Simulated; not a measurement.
# BiTe2: one candidate structure, part 2 of 4

Where does BiTe2 go from the start given, anatase type (I4_1/amd, No. 141)?

DFT PBE, scalar-relativistic, plane waves, PAW. Earlier steps stand in the parts before.

### Step 3. A loose first relaxation (candidate A)

Contents of input.yaml:

```yaml
crystal:
  lattice:
    - [-2.7174113059, 2.7174113059, 6.8305022892]
    - [2.7174113059, -2.7174113059, 6.8305022892]
    - [2.7174113059, 2.7174113059, -6.8305022892]
  atoms:
    - { symbol: Bi, position: [0.0, 0.0, 0.0] }
    - { symbol: Bi, position: [0.75, 0.25, 0.5] }
    - { symbol: Te, position: [0.2066, 0.2066, 0.0] }
    - { symbol: Te, position: [0.9566, 0.4566, 0.5] }
    - { symbol: Te, position: [0.5434, 0.0434, 0.5] }
    - { symbol: Te, position: [0.7934, 0.7934, 0.0] }
basis:
  ecutwfc: 420
kpoints:
  mp_grid: { grid: [4, 4, 4] }
hamiltonian:
  xc: pbe
scf:
  occupations: { method: gaussian, width: 0.1 }
  lower_state_search: "off"
output:
  forces: true
  stress: true
  eigenvalues: true
relax:
  adjacent_minimum: "off"
  f_tol: 0.04
  max_steps: 70
  cell: { stress_tol: 0.4 }
```

Run with:

```
$ dft run input.yaml --threads 1 --pin off --max-ram 2560MiB --backend cpu --events-out ev --progress --plain --runs-dir out
```

Log:

```text
Warning: RAYON_NUM_THREADS=1 ignored (pool sized by the plan → 1); use --threads N
basis.fft_grid_basis auto: the FFT boxes are laid along the combinations [[1, 0, 1], [0, 1, 1], [0, 0, 1]] of the cell's own vectors, 5.435, 5.435 and 7.837 Å long. The dense box has 40×40×54 points. Along the cell's own vectors, as sized, it would have 54×54×54, 1.82 times as many. Of the 16 symmetry operations that the crystal satisfies within crystal.symmetry.tolerance (time reversal apart; of a slab, those that keep its plane) the dense box along the cell's own vectors carries 16, and the one as laid loses 12 of those. basis.fft_grid_basis: typed keeps the cell's own vectors: state it where this run's energies or levels are differenced outside the engine with another run's, or held beside a run that keeps those vectors.
Engine: dft, aarch64-unknown-linux-gnu
Pseudopotentials: kind: paw
Pseudopotential: Bi, paw, valence charge 15, recommended cutoff 420 eV (normal), Bi.paw
Pseudopotential: Te, paw, valence charge 16, recommended cutoff 420 eV (normal), Te.paw
Functional definition: PBE
  parameter kappa = 0.804
  parameter beta = 0.06672455060314922
  exchange = pbe_x(kappa = kappa, mu = beta*pi^2/3)
  correlation = pbe_c(beta = beta)
Crystal: 6 atoms, lattice volume = 201.755 Å³
Basis set: ecut = 420 eV, 3911 PW (Γ), FFT grids on a1+a3, a2+a3, a3, exchange–correlation on 80×80×108 points (8 copies of the dense FFT grid, shifted against one another)
Bands: 57, of which v1, the nominal top of the filled ones, is band 47 counted from 1 (46 counted from 0)
Symmetry: 16 space group operations
Space group: I41/amd (ITA 141), of the structure as read, at distance tolerance 5.9e-5 Å
k-points: 13 of 64
Non-local potential: Bi, projectors of the file, l = 0: 2, l = 1: 2, l = 2: 2, l = 3: 2
Non-local potential: Te, projectors of the file, l = 0: 2, l = 1: 2, l = 2: 2, l = 3: 2
PAW form: soft (Blöchl's): semilocal exchange-correlation on the pseudo side does not see the compensation charge
PAW one-centre angular grid: Bi, 590 points (default); XC on 64 Gauss nodes
PAW one-centre angular grid: Te, 590 points (default); XC on 64 Gauss nodes
Initial density: superposition of atomic densities (neutral atoms: chi_scale 0, normalization atom), corrected by the library's trained network
Initial wavefunctions: pseudopotential atomic-orbital guess
Functional: x = pbe(κ = 0.804, μ = 0.2195149727645171), c = pbe(β = 0.06672455060314922)
SCF iter   1: F=—  HF=-52708.453375 eV  |F-HF|=—  |Δ(HF+E_count)|=         —  Δρ=2.53e-3  dr2=1.47e-2  ethr=1.77e-3  ⟨swp⟩=7.6  Hψ=3202  notcnv=0  defer=10
preconditioner: auto → LDOS  [metal: Δε(μ)=0.046 eV  Ē_g=9.485 eV  σ=0.100 eV  W_gap=0.26  n_scr=36 (ndim 8)  ℏωp=15.2 eV  f_vac=0.139  D(μ)=6.38/eV (n_scr^D=36)  β→1.0]
SCF iter   2: F=—  HF=-52708.454968 eV  |F-HF|=—  |Δ(HF+E_count)|=   1.59e-3  Δρ=1.35e-3  dr2=3.90e-3  ethr=1.56e-5  ⟨swp⟩=2.0  Hψ=1516  notcnv=0  defer=36
SCF iter   3: F=—  HF=-52708.453634 eV  |F-HF|=—  |Δ(HF+E_count)|=   1.33e-3  Δρ=3.76e-4  dr2=4.27e-4  ethr=4.15e-6  ⟨swp⟩=2.0  Hψ=1310  notcnv=0  defer=36
SCF iter   4: F=—  HF=-52708.453641 eV  |F-HF|=—  |Δ(HF+E_count)|=   7.23e-6  Δρ=2.04e-4  dr2=9.13e-5  ethr=4.54e-7  ⟨swp⟩=2.0  Hψ=1314  notcnv=0  defer=36
SCF iter   5: F=—  HF=-52708.453703 eV  |F-HF|=—  |Δ(HF+E_count)|=   6.19e-5  Δρ=3.95e-5  dr2=4.96e-6  ethr=9.71e-8  ⟨swp⟩=2.0  Hψ=1310  notcnv=0  defer=36
SCF iter   6: F=—  HF=-52708.453702 eV  |F-HF|=—  |Δ(HF+E_count)|=   7.80e-7  Δρ=8.81e-6  dr2=1.66e-7  ethr=5.28e-9  ⟨swp⟩=2.0  Hψ=903  notcnv=0  defer=36
SCF iter   7: F=-52708.453702 eV  HF=-52708.453702 eV  |F-HF|=6.98e-10  |Δ(HF+E_count)|=   1.15e-7  Δρ=1.88e-6  dr2=8.09e-9  ethr=1.06e-10  ⟨swp⟩=12.8  Hψ=3708  notcnv=0
SCF 1 converged in 7 iterations: F = -52708.453702 eV  dr2 = 8.09e-9
relax step   1: F+E_penalty+E_count = -52708.45370212 eV  Δ(F+E_penalty+E_count) = +0.000e0 eV  max|allowed force component| = 1.121e0 eV/Å  Δτ_max = 0.0000 Å  P = +18.891 GPa  Ω = 201.755 Å³  (7 SCF iters, dr2 threshold 1.00e-7 eV, accepted)
Crystal: 6 atoms, lattice volume = 232.022 Å³
Basis set: ecut = 420 eV, 4551 PW (Γ), FFT grids on a1+a3, a2+a3, a3, exchange–correlation on 80×80×108 points (8 copies of the dense FFT grid, shifted against one another)
Initial density: handed on by an earlier stage of this run
Initial wavefunctions: those handed on with the density
iter 1 solved again at ethr=6.56e-5 eV; its pass at ethr=3.10e-3 eV (dr2=6.17e-2 eV) is discarded
SCF iter   1: F=—  HF=-52710.930045 eV  |F-HF|=—  |Δ(HF+E_count)|=         —  Δρ=4.58e-3  dr2=6.22e-2  ethr=6.56e-5  ⟨swp⟩=1.7  Hψ=4021  notcnv=0
preconditioner: auto → LDOS  [metal: Δε(μ)=0.040 eV  Ē_g=8.836 eV  σ=0.100 eV  W_gap=0.22  n_scr=36 (ndim 8)  ℏωp=14.2 eV  f_vac=0.172  D(μ)=11.55/eV (n_scr^D=102)  β→1.0]
SCF iter   2: F=—  HF=-52710.922238 eV  |F-HF|=—  |Δ(HF+E_count)|=   7.81e-3  Δρ=2.01e-3  dr2=1.01e-2  ethr=6.56e-5  ⟨swp⟩=2.0  Hψ=1016  notcnv=0
SCF iter   3: F=—  HF=-52710.922555 eV  |F-HF|=—  |Δ(HF+E_count)|=   3.17e-4  Δρ=9.45e-4  dr2=3.04e-3  ethr=1.07e-5  ⟨swp⟩=2.0  Hψ=1353  notcnv=0
SCF iter   4: F=—  HF=-52710.922150 eV  |F-HF|=—  |Δ(HF+E_count)|=   4.04e-4  Δρ=5.11e-4  dr2=7.04e-4  ethr=3.23e-6  ⟨swp⟩=2.0  Hψ=1354  notcnv=0
SCF iter   5: F=—  HF=-52710.922023 eV  |F-HF|=—  |Δ(HF+E_count)|=   1.27e-4  Δρ=1.07e-4  dr2=4.20e-5  ethr=7.49e-7  ⟨swp⟩=3.0  Hψ=1463  notcnv=0
SCF iter   6: F=—  HF=-52710.922134 eV  |F-HF|=—  |Δ(HF+E_count)|=   1.11e-4  Δρ=2.39e-5  dr2=1.64e-6  ethr=4.46e-8  ⟨swp⟩=2.0  Hψ=936  notcnv=0
SCF iter   7: F=-52710.922134 eV  HF=-52710.922134 eV  |F-HF|=4.45e-8  |Δ(HF+E_count)|=   3.13e-7  Δρ=4.77e-6  dr2=1.05e-7  ethr=6.38e-10  ⟨swp⟩=8.5  Hψ=3313  notcnv=0
SCF 2 converged in 7 iterations: F = -52710.922134 eV  dr2 = 1.05e-7
relax step   2: F+E_penalty+E_count = -52710.92213442 eV  Δ(F+E_penalty+E_count) = -2.468e0 eV  max|allowed force component| = 1.659e-1 eV/Å  Δτ_max = 0.0673 Å  P = +6.992 GPa  Ω = 232.022 Å³  energy of the carried Pulay correction = -5.826e-3 eV  (7 SCF iters, dr2 threshold 6.00e-7 eV, accepted)
Crystal: 6 atoms, lattice volume = 254.479 Å³
Basis set: ecut = 420 eV, 4901 PW (Γ), FFT grids on a1+a3, a2+a3, a3, exchange–correlation on 80×80×108 points (8 copies of the dense FFT grid, shifted against one another)
iter 1 solved again at ethr=2.53e-5 eV; its pass at ethr=3.10e-3 eV (dr2=2.38e-2 eV) is discarded
SCF iter   1: F=—  HF=-52711.607721 eV  |F-HF|=—  |Δ(HF+E_count)|=         —  Δρ=2.66e-3  dr2=2.42e-2  ethr=2.53e-5  ⟨swp⟩=2.1  Hψ=4176  notcnv=0
preconditioner: auto → LDOS  [metal: Δε(μ)=0.011 eV  Ē_g=8.446 eV  σ=0.100 eV  W_gap=0.06  n_scr=52 (ndim 8)  ℏωp=13.6 eV  f_vac=0.184  D(μ)=13.15/eV (n_scr^D=114)  β→1.0]
SCF iter   2: F=—  HF=-52711.604632 eV  |F-HF|=—  |Δ(HF+E_count)|=   3.09e-3  Δρ=1.17e-3  dr2=3.76e-3  ethr=2.53e-5  ⟨swp⟩=2.0  Hψ=956  notcnv=0
SCF iter   3: F=—  HF=-52711.604487 eV  |F-HF|=—  |Δ(HF+E_count)|=   1.45e-4  Δρ=3.83e-4  dr2=6.11e-4  ethr=4.00e-6  ⟨swp⟩=2.0  Hψ=955  notcnv=0
SCF iter   4: F=—  HF=-52711.604513 eV  |F-HF|=—  |Δ(HF+E_count)|=   2.62e-5  Δρ=1.54e-4  dr2=1.02e-4  ethr=6.50e-7  ⟨swp⟩=2.4  Hψ=1133  notcnv=0
SCF iter   5: F=—  HF=-52711.604557 eV  |F-HF|=—  |Δ(HF+E_count)|=   4.34e-5  Δρ=4.41e-5  dr2=6.30e-6  ethr=1.08e-7  ⟨swp⟩=2.0  Hψ=1356  notcnv=0
SCF iter   6: F=-52711.604556 eV  HF=-52711.604556 eV  |F-HF|=2.51e-8  |Δ(HF+E_count)|=   7.66e-7  Δρ=1.05e-5  dr2=3.65e-7  ethr=6.38e-10  ⟨swp⟩=6.8  Hψ=3770  notcnv=0
SCF 3 converged in 6 iterations: F = -52711.604556 eV  dr2 = 3.65e-7
relax step   3: F+E_penalty+E_count = -52711.60455583 eV  Δ(F+E_penalty+E_count) = -6.824e-1 eV  max|allowed force component| = 5.013e-2 eV/Å  Δτ_max = 0.0341 Å  P = +2.212 GPa  Ω = 254.479 Å³  energy of the carried Pulay correction = -9.654e-3 eV  (6 SCF iters, dr2 threshold 6.00e-7 eV, accepted)
[... 11 lines left out ...]
relax step   4: F+E_penalty+E_count = -52711.73165791 eV  Δ(F+E_penalty+E_count) = -1.271e-1 eV  max|allowed force component| = 9.926e-2 eV/Å  Δτ_max = 0.0154 Å  P = +0.487 GPa  Ω = 267.901 Å³  energy of the carried Pulay correction = -1.177e-2 eV  (6 SCF iters, dr2 threshold 6.00e-7 eV, accepted)
[... 10 lines left out ...]
relax step   5: F+E_penalty+E_count = -52711.75366044 eV  Δ(F+E_penalty+E_count) = -2.200e-2 eV  max|allowed force component| = 5.614e-2 eV/Å  Δτ_max = 0.0469 Å  P = -0.046 GPa  Ω = 274.929 Å³  energy of the carried Pulay correction = -1.283e-2 eV  (5 SCF iters, dr2 threshold 6.00e-7 eV, accepted)
[... 11 lines left out ...]
relax step   6: F+E_penalty+E_count = -52711.75848824 eV  Δ(F+E_penalty+E_count) = -4.828e-3 eV  max|allowed force component| = 1.701e-3 eV/Å  Δτ_max = 0.0470 Å  P = -0.129 GPa  Ω = 278.064 Å³  energy of the carried Pulay correction = -1.329e-2 eV  (6 SCF iters, dr2 threshold 1.97e-7 eV, accepted)
[... 12 lines left out ...]
relax step   7: F+E_penalty+E_count = -52711.76006473 eV  Δ(F+E_penalty+E_count) = -1.576e-3 eV  max|allowed force component| = 1.286e-2 eV/Å  Δτ_max = 0.0199 Å  P = -0.052 GPa  Ω = 278.337 Å³  energy of the carried Pulay correction = -1.333e-2 eV  (7 SCF iters, accepted)
Basis set: ecut = 420 eV, 5457 PW (Γ), FFT grids on a1+a3, a2+a3, a3, exchange–correlation on 90×90×120 points (8 copies of the dense FFT grid, shifted against one another)
Initial wavefunctions: pseudopotential atomic-orbital guess (no wavefunctions were taken with the density)
iter 1 solved again at ethr=4.27e-7 eV; its pass at ethr=3.10e-3 eV (dr2=4.02e-4 eV) is discarded
SCF iter   1: F=—  HF=-52711.740694 eV  |F-HF|=—  |Δ(HF+E_count)|=         —  Δρ=1.22e-3  dr2=1.45e-4  ethr=4.27e-7  ⟨swp⟩=3.6  Hψ=4989  notcnv=0
preconditioner: auto → LDOS  [metal: Δε(μ)=0.016 eV  Ē_g=8.177 eV  σ=0.100 eV  W_gap=0.09  n_scr=52 (ndim 8)  ℏωp=13.0 eV  f_vac=0.218  D(μ)=13.42/eV (n_scr^D=114)  β→1.0]
SCF iter   2: F=—  HF=-52711.795194 eV  |F-HF|=—  |Δ(HF+E_count)|=   5.45e-2  Δρ=9.91e-5  dr2=3.13e-5  ethr=1.54e-7  ⟨swp⟩=2.8  Hψ=1450  notcnv=0
SCF iter   3: F=—  HF=-52711.795168 eV  |F-HF|=—  |Δ(HF+E_count)|=   2.67e-5  Δρ=3.71e-5  dr2=1.25e-6  ethr=3.33e-8  ⟨swp⟩=2.0  Hψ=1358  notcnv=0
SCF iter   4: F=—  HF=-52711.795187 eV  |F-HF|=—  |Δ(HF+E_count)|=   1.97e-5  Δρ=5.78e-6  dr2=1.13e-7  ethr=1.33e-9  ⟨swp⟩=2.0  Hψ=1362  notcnv=0
SCF iter   5: F=—  HF=-52711.795188 eV  |F-HF|=—  |Δ(HF+E_count)|=   5.27e-7  Δρ=1.96e-6  dr2=1.30e-8  ethr=1.20e-10  ⟨swp⟩=2.0  Hψ=973  notcnv=0
SCF iter   6: F=-52711.795188 eV  HF=-52711.795188 eV  |F-HF|=5.53e-10  |Δ(HF+E_count)|=   9.63e-9  Δρ=7.11e-7  dr2=1.67e-9  ethr=4.09e-12  ⟨swp⟩=9.5  Hψ=3419  notcnv=0
SCF 8 converged in 6 iterations: F = -52711.795188 eV  dr2 = 1.67e-9
relax step   8: F+E_penalty+E_count = -52711.79518788 eV  Δ(F+E_penalty+E_count) = -3.512e-2 eV  max|allowed force component| = 1.198e-2 eV/Å  Δτ_max = 0.0000 Å  P = +0.231 GPa  Ω = 278.337 Å³  stress off target by 3.17e-1 GPa  SCF on the basis re-selected at this cell (its energy is not comparable with the rows above)  (6 SCF iters)
basis re-selected at this cell: Δ(F+E_penalty+E_count) = -3.512e-2 eV, ΔP = +0.283 GPa vs the last step (what re-selecting the basis moved, of the pressure what is left beyond the Pulay correction that the steps carried, after the strain that the cell walked since its last selection, with what the two solves' SCF thresholds leave and, on support functions, any second-order correction that the steps lacked; it is no measure of the basis error at this ecutwfc). The dense FFT grid was sized anew with the basis: this SCF ran on 45×45×60 points, the steps before it on 40×40×54, so part of this shift can come from that change (see relax.cell in the input reference). This SCF's stress stands 3.17e-1 GPa from its target on what of the cell is left free (relax.cell.stress_tol is 4.00e-1 GPa) and its largest allowed force component is 1.20e-2 eV/Å (relax.f_tol is 4.00e-2 eV/Å): within both
SCF converged after 6 iterations
Free energy (F): -52711.795188 eV
Harris-Foulkes:  -52711.795188 eV  (|F-HF|=5.53e-10)
Internal energy: -52711.728065 eV  (E = F + TS)
E sigma→0 (E₀):  -52711.761627 eV
Entropy (-TS):   -0.067122 eV (-11.187 meV/atom)
Fermi energy:    4.653239 eV
--- Per-component energies (eV) ---
  E_band       = -1611.874359
  E_kinetic    = 1320.742767
  E_local      = -11048.975015  (includes V_loc(G=0)·N_el)
  E_nonlocal   = -118.196422
  E_hartree    = 5513.629572
  E_xc         = -796.502018
  E_vxc        = -700.140181  (∫ρ·V_xc dr)
  E_paw        = -39975.542851  (= ΣΔE_a)
  E_vpaw       = -2092.564808  (= ΣTr[D̂ρ^β])
  E_aug_tail   = -0.001697  (compensation charges beyond the density's cutoff)
  E_ewald      = -7606.882401
  E_smearing   = -0.067122  (= −TS)
  E_closure    = 0.000000  (closes the sum)
  Σ components = -52711.795188   (vs F -52711.795188, Δ=0.00e0)
--- Forces (eV/Å), atoms counted from 1 ---
  atom   1  Bi     0.00000000     0.00000000     0.00000000
  atom   2  Bi    -0.00000000     0.00000000    -0.00000000
  atom   3  Te    -0.00000000     0.00000000     0.01198397
  atom   4  Te    -0.00000000    -0.00000000     0.01198397
  atom   5  Te     0.00000000    -0.00000000    -0.01198397
  atom   6  Te    -0.00000000    -0.00000000    -0.01198397
  max |Σ_I F_I| component: 2.56e-17 eV/Å
--- Stress (GPa, compression-positive) ---
        0.187392       0.000000       0.000000
        0.000000       0.187392      -0.000000
        0.000000      -0.000000       0.316945
  P = ⅓ Tr σ = 0.2306 GPa (2.306 kbar)
--- Band table (eV; the first three rows and the last of 13) ---
  k-point 0: bands = ["-31.3802", "-31.3798", "-31.3788", "-31.3785", "-31.3741", "-31.3741", "-31.3698", "-31.3698", "-31.2871", "-31.2863", "-31.2862", "-31.2854", "-31.2751", "-31.2751", "-31.2746", "-31.2746", "-31.2538", "-31.2536", "-31.2521", "-31.2518", "-18.0571", "-18.0570", "-18.0562", "-18.0518", "-18.0412", "-18.0412", "-18.0381", "-18.0381", "-18.0346", "-18.0341", "-7.6561", "-6.2106", "-5.5176", "-4.9029", "-4.5183", "-2.8789", "0.7249", "0.7249", "1.3786", "1.5436", "1.5436", "3.0153", "3.6174", "4.3311", "4.3311", "4.4837", "4.4837", "4.9517", "6.5910", "8.3001", "8.3001", "8.8713", "9.1857", "9.3102", "9.3102", "9.6573", "10.6915"]
  k-point 1: bands = ["-31.3799", "-31.3796", "-31.3789", "-31.3787", "-31.3734", "-31.3734", "-31.3704", "-31.3704", "-31.2868", "-31.2863", "-31.2862", "-31.2858", "-31.2750", "-31.2750", "-31.2747", "-31.2746", "-31.2535", "-31.2533", "-31.2523", "-31.2521", "-18.0564", "-18.0562", "-18.0560", "-18.0525", "-18.0406", "-18.0405", "-18.0385", "-18.0383", "-18.0348", "-18.0344", "-7.3592", "-6.0177", "-5.5605", "-5.1681", "-5.0772", "-3.6292", "1.0182", "1.6345", "1.8576", "2.3715", "2.5506", "3.0179", "3.7793", "3.8783", "4.0606", "4.4436", "4.5433", "4.6751", "6.8952", "7.2794", "7.5610", "8.0113", "8.0384", "8.8832", "10.1623", "10.7610", "11.0985"]
  k-point 2: bands = ["-31.3793", "-31.3793", "-31.3792", "-31.3792", "-31.3720", "-31.3720", "-31.3719", "-31.3719", "-31.2863", "-31.2863", "-31.2863", "-31.2863", "-31.2749", "-31.2749", "-31.2748", "-31.2748", "-31.2528", "-31.2528", "-31.2527", "-31.2527", "-18.0558", "-18.0558", "-18.0543", "-18.0543", "-18.0394", "-18.0394", "-18.0391", "-18.0391", "-18.0348", "-18.0348", "-6.5589", "-6.5589", "-5.5018", "-5.5018", "-4.7981", "-4.7981", "1.5084", "1.5084", "2.9248", "2.9248", "3.8535", "3.8535", "3.8716", "3.8716", "4.5471", "4.5471", "4.7336", "4.7336", "6.0824", "6.0824", "6.0914", "6.0914", "7.7766", "7.7766", "10.8765", "10.8765", "11.4522"]
  k-point 12: bands = ["-31.3800", "-31.3800", "-31.3786", "-31.3786", "-31.3741", "-31.3741", "-31.3698", "-31.3698", "-31.2869", "-31.2869", "-31.2857", "-31.2857", "-31.2751", "-31.2751", "-31.2746", "-31.2746", "-31.2537", "-31.2537", "-31.2520", "-31.2520", "-18.0597", "-18.0597", "-18.0513", "-18.0513", "-18.0417", "-18.0417", "-18.0375", "-18.0375", "-18.0344", "-18.0344", "-7.1951", "-7.1951", "-4.9079", "-4.9079", "-3.7672", "-3.7672", "0.5660", "0.5660", "1.9053", "1.9053", "1.9312", "1.9312", "3.9255", "3.9255", "4.4327", "4.4327", "4.5534", "4.5534", "7.7777", "7.7777", "8.6142", "8.6142", "8.9909", "8.9909", "10.1036", "10.1036", "10.2142"]
--- Relaxed structure (7 steps of the walk, 7 accepted, 1 SCFs on fresh bases) ---
  F+E_penalty+E_count = -52711.79518788 eV   max|allowed force component| = 1.198e-2 eV/Å   (the final SCF, on the basis selected at the relaxed cell)
  cell:  # Å, volume = 278.3375 Å³
    - [-3.0377257832517426, 3.0377257832517426, 7.540749725280143]
    - [3.0377257832517426, -3.0377257832517426, 7.540749725280143]
    - [3.0377257832517426, 3.0377257832517426, -7.540749725280143]
  atoms:
    - { symbol: Bi, position: [2.1163932540262468e-20, 2.1163932540262778e-20, 8.977335369120863e-34] }
    - { symbol: Bi, position: [0.75, 0.25000000000000006, 0.5] }
    - { symbol: Te, position: [0.20456427638805225, 0.20456427638805225, -1.3124041961281328e-33] }
    - { symbol: Te, position: [0.9545642763880522, 0.45456427638805225, 0.4999999999999999] }
    - { symbol: Te, position: [0.5454357236119477, 0.04543572361194774, 0.49999999999999994] }
    - { symbol: Te, position: [0.7954357236119478, 0.7954357236119478, -1.1545095769796263e-34] }
```

Run time: 83 s. Hardware: 1 thread of Arm Neoverse V1, shared host; peak memory 0.57 GiB.

The steps of the relaxation:

| step | energy from step 1 (eV/cell) | largest force component (eV/Å) | pressure (GPa) | volume (Å³) |
| --- | --- | --- | --- | --- |
| 1 | 0.0000 | 1.1207 | 18.89 | 201.75 |
| 2 | -2.4684 | 0.1659 | 6.99 | 232.02 |
| 3 | -3.1509 | 0.0501 | 2.21 | 254.48 |
| 4 | -3.2780 | 0.0993 | 0.49 | 267.90 |
| 5 | -3.3000 | 0.0561 | -0.05 | 274.93 |
| 6 | -3.3048 | 0.0017 | -0.13 | 278.06 |
| 7 | -3.3064 | 0.0129 | -0.05 | 278.34 |
| 8 | -3.3415 | 0.0120 | 0.23 | 278.34 |

Step 1 is the start. Step 8 repeats the geometry before it on a plane-wave basis chosen anew for that cell, so its energy need not be comparable with the rows above.

Lengths and angles in the start's conventional setting:

|  | before | after | change |
| --- | --- | --- | --- |
| a (Å) | 5.435 | 6.075 | +11.8 % |
| b (Å) | 5.435 | 6.075 | +11.8 % |
| c (Å) | 13.661 | 15.081 | +10.4 % |
| volume (Å³/atom) | 33.63 | 46.39 | +38.0 % |
| shortest distance (Å) | 2.781 | 3.085 | +10.9 % |
| space group (0.01 Å) | I4_1/amd | I4_1/amd | same |

The run keeps the 16 symmetry operations of the start, so it could not have lowered the symmetry.

(Continued in part 3 of 4.)
